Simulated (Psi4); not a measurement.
# BNH3O2 (SMILES NB([O])O): UB3LYP/def2-SVPD

What is the vertical doublet–quartet gap of BNH3O2 at UB3LYP/def2-SVPD? 

The results are computed with Psi4 1.11.

3 further runs of the same task are left out: 3 set aside as unsound or not needed.

### 1 The system as given

BNH3O2: 7 atoms, total charge 0, spin state doublet. SMILES: `NB([O])O`. Geometry: relaxed at GFN2-xTB. This is one conformer, not always the lowest.

Bond lengths: N1–B2 1.506 Å, B2–O3 1.288 Å, B2–O4 1.349 Å, N1–H5 1.012 Å, N1–H6 1.010 Å, O4–H7 0.956 Å. Angles: N1–B2–O3 106.4°, N1–B2–O4 117.0°, O3–B2–O4 136.4°, B2–N1–H5 113.7°, B2–N1–H6 114.1°, B2–O4–H7 114.3°, H5–N1–H6 110.5°.

### 2 Energy and forces at UB3LYP/def2-SVPD

bh3no2.xyz

```xyz
7
BH3NO2
N     -0.801780     0.766820     0.099020
B      0.172390    -0.379600     0.041570
O      0.293310    -0.814520     1.247550
O      0.744180    -0.638140    -1.152780
H     -0.367810     1.675200     0.000740
H     -1.411270     0.750420     0.904460
H      1.370990    -1.360190    -1.140560
```

bh3no2.py

```python
import psi4

psi4.set_memory(1600000000)
psi4.set_num_threads(1)
psi4.set_output_file('bh3no2.out', False)

with open('bh3no2.xyz') as f:
    atoms = ''.join(f.readlines()[2:])
m = psi4.geometry('0 2\n' + atoms + 'symmetry c1\nno_reorient\nno_com')

psi4.set_options({
    'reference': 'uks',
    'puream': True,
    'e_convergence': 1e-09,
    'd_convergence': 1e-08,
    'scf_type': 'pk',
    'dft_radial_points': 99,
    'dft_spherical_points': 590,
    'maxiter': 200,
})

e_tot = psi4.gradient("b3lyp/def2-SVPD", molecule=m)
print('gradient / Eh bohr^-1')
print(e_tot.np.round(6))
for k, v in sorted(psi4.core.scalar_variables().items()):
    print(f'{k:45s} {v:18.10f}')
```

The run is started by

```bash
$ python bh3no2.py
```

bh3no2.out:

```text
[...]
  Running in c1 symmetry.
[...]
  Nuclear repulsion =  108.642661090170847
[...]
  Multiplicity = 2
[...]
  Nalpha       = 16
  Nbeta        = 15
[...]
    Number of basis functions: 110
[...]
   @UKS iter   1:  -231.36187594831077   -2.95673e-01   8.94972e-03 DIIS/ADIIS
[...]
   @UKS iter  18:  -231.77206043496389   -7.10543e-13   3.94693e-09 DIIS
[...]
   @S^2 Observed:                7.580628666E-01
[...]
    Orbital Energies [Eh]
    ---------------------
    Alpha Occupied:
       1A    -19.164892     2A    -19.157615     3A    -14.366759
       4A     -6.803651     5A     -1.036156     6A     -0.989951
       7A     -0.883323     8A     -0.587984     9A     -0.529899
      10A     -0.489640    11A     -0.447405    12A     -0.413400
      13A     -0.385356    14A     -0.361648    15A     -0.332179
      16A     -0.307810
    Alpha Virtual:
      17A     -0.013907    18A      0.027970    19A      0.062814
      20A      0.072390    21A      0.083917    22A      0.093623
      23A      0.108276    24A      0.121703    25A      0.130750
[...]
  @UKS Final Energy:  -231.77206043496389
   => Energetics <=
    Nuclear Repulsion Energy =            108.6426610901708472
    One-Electron Energy =                -531.8310999015861853
    Two-Electron Energy =                 215.1077082753404000
    DFT Exchange-Correlation Energy =     -23.6913298988889593
    Empirical Dispersion Energy =           0.0000000000000000
    VV10 Nonlocal Energy =                  0.0000000000000000
    Total Energy =                       -231.7720604349638904
[...]
 Multipole Moments:
 ------------------------------------------------------------------------------------
     Multipole            Electronic (a.u.)      Nuclear  (a.u.)        Total (a.u.)
 ------------------------------------------------------------------------------------
 L = 1.  Multiply by 2.5417464519 to convert [e a0] to [Debye]
 Dipole X            :         -5.9343914            5.9362345            0.0018431
 Dipole Y            :         13.8262289          -13.3908072            0.4354217
 Dipole Z            :         -2.8938304            2.6905732           -0.2032573
 Magnitude           :                                                    0.4805299
[...]
  -Total Gradient:
     Atom            X                  Y                   Z
    ------   -----------------  -----------------  -----------------
       1       -0.008713093381     0.008199735857     0.002266500135
       2        0.021835013880    -0.026335654163     0.017632181578
       3       -0.009548468472     0.017999564298    -0.027929075303
       4       -0.003176218129     0.003490160093     0.008500000524
       5       -0.000099576050    -0.007457662652     0.001660171734
       6        0.006063034854    -0.000985202415    -0.003133529130
       7       -0.006367984116     0.005099333137     0.000998704415
[...]
```

Standard output:

```text
gradient / Eh bohr^-1
[[-0.008713  0.0082    0.002267]
 [ 0.021835 -0.026336  0.017632]
 [-0.009548  0.018    -0.027929]
 [-0.003176  0.00349   0.0085  ]
 [-0.0001   -0.007458  0.00166 ]
 [ 0.006063 -0.000985 -0.003134]
 [-0.006368  0.005099  0.000999]]
CURRENT ENERGY                                   -231.7720604350
CURRENT REFERENCE ENERGY                         -231.7720604350
DD SOLVATION ENERGY                                 0.0000000000
DFT FUNCTIONAL TOTAL ENERGY                      -231.7720604350
DFT TOTAL ENERGY                                 -231.7720604350
DFT VV10 ENERGY                                     0.0000000000
DFT XC ENERGY                                     -23.6913298989
GRID ELECTRONS ALPHA                               16.0000000281
GRID ELECTRONS BETA                                15.0000000466
GRID ELECTRONS TOTAL                               31.0000000747
NUCLEAR REPULSION ENERGY                          108.6426610902
ONE-ELECTRON ENERGY                              -531.8310999016
PCM POLARIZATION ENERGY                             0.0000000000
PE ENERGY                                           0.0000000000
SCF ITERATION ENERGY                             -231.7720604350
SCF ITERATIONS                                     18.0000000000
SCF TOTAL ENERGY                                 -231.7720604350
TWO-ELECTRON ENERGY                               215.1077082753
XC GRID RADIAL POINTS                              99.0000000000
XC GRID SPHERICAL POINTS                          590.0000000000
XC GRID TOTAL POINTS                           393101.0000000000
```

It took 56 s on 1 thread of Intel Xeon Platinum 8488C (Sapphire Rapids), shared host; peak memory 0.54 GiB.

### 3 The quartet at the same level

bh3no2.xyz is that of step 2.

run_ase.py

```python
import numpy as np
from ase.calculators.psi4 import Psi4
from ase.io import read

atoms = read('bh3no2.xyz')
calc = Psi4(atoms=atoms, method='b3lyp', basis='def2-SVPD', memory='1600MB', num_threads=1, charge=0, multiplicity=4, label='bh3no2', reference='uks')
calc.psi4.set_options({'puream': True, 'e_convergence': 1e-09, 'd_convergence': 1e-08, 'scf_type': 'pk', 'dft_radial_points': 99, 'dft_spherical_points': 590, 'maxiter': 200})
atoms.calc = calc

forces = atoms.get_forces()
print(f'energy: {atoms.get_potential_energy():.6f} eV')
print('forces / eV A^-1')
print(np.round(forces, 5))
```

The run is started by

```bash
$ python run_ase.py
```

bh3no2.dat, cut to the lines that bear on the results:

```text
[...]
  Running in c1 symmetry.
[...]
  Nuclear repulsion =  108.642661090170847
[...]
  Multiplicity = 4
[...]
  Nalpha       = 17
  Nbeta        = 14
[...]
    Number of basis functions: 110
[...]
   @UKS iter   1:  -231.16396698259589   -9.77633e-02   7.61277e-03 DIIS/ADIIS
[...]
   @UKS iter  21:  -231.52354441089645   -3.95062e-12   4.14271e-09 DIIS
[...]
   @S^2 Observed:                3.758401547E+00
[...]
  @UKS Final Energy:  -231.52354441089645
   => Energetics <=
    Nuclear Repulsion Energy =            108.6426610901708472
    One-Electron Energy =                -529.0213622718172246
    Two-Electron Energy =                 212.4251675838652602
    DFT Exchange-Correlation Energy =     -23.5700108131153350
    Empirical Dispersion Energy =           0.0000000000000000
    VV10 Nonlocal Energy =                  0.0000000000000000
    Total Energy =                       -231.5235444108964487
[...]
 Multipole Moments:
 ------------------------------------------------------------------------------------
     Multipole            Electronic (a.u.)      Nuclear  (a.u.)        Total (a.u.)
 ------------------------------------------------------------------------------------
 L = 1.  Multiply by 2.5417464519 to convert [e a0] to [Debye]
 Dipole X            :          0.6545829           -0.7526585           -0.0980756
 Dipole Y            :         -1.8505789            1.8365041           -0.0140748
 Dipole Z            :          0.2761612           -0.3571703           -0.0810091
 Magnitude           :                                                    0.1279820
[...]
  -Total Gradient:
     Atom            X                  Y                   Z
    ------   -----------------  -----------------  -----------------
       1       -0.014692864006     0.024008447017    -0.008248852323
       2        0.027849862017    -0.014578373684     0.080686384589
       3       -0.022054320140     0.032639633478    -0.063132603798
       4        0.004239067070    -0.011852378599    -0.013261311969
       5       -0.012821840248    -0.045103849755     0.019430523912
       6        0.033186595729    -0.000798902735    -0.018495153429
       7       -0.015713833248     0.015695967055     0.003015969124
[...]
```

On the terminal:

```text
energy: -6300.076541 eV
forces / eV A^-1
[[ 0.75554 -1.23456  0.42417]
 [-1.4321   0.74965 -4.14906]
 [ 1.13408 -1.6784   3.24641]
 [-0.21798  0.60947  0.68192]
 [ 0.65933  2.31933 -0.99916]
 [-1.70652  0.04108  0.95106]
 [ 0.80804 -0.80712 -0.15509]]
```

Wall time 62 s (1 thread of Intel Xeon Platinum 8488C (Sapphire Rapids), shared host); peak memory 0.55 GiB.

### 4 Outcome

Level: UB3LYP/def2-SVPD.

| quantity | value |
| --- | --- |
| doublet: total energy | -231.77206 Eh |
| doublet: dipole moment | 1.22 D |
| doublet: HOMO energy (highest over α and β) | -8.14 eV |
| doublet: LUMO energy (lowest over α and β) | -4.50 eV |
| doublet: ⟨S²⟩ | 0.758 |
| doublet: largest force on an atom | 1.979 eV/Å |
| quartet: total energy | -231.52354 Eh |
| quartet: dipole moment | 0.33 D |
| quartet: HOMO energy (highest over α and β) | -2.39 eV |
| quartet: ⟨S²⟩ | 3.758 |
| quartet: largest force on an atom | 4.453 eV/Å |
| vertical energy of the quartet above the doublet | 6.762 eV |

**Reading.** At this shape the quartet lies 6.76 eV (156 kcal/mol) above the doublet. The largest force (doublet) is 1.98 eV/Å: the shape isn't a stationary point for this species at this level.
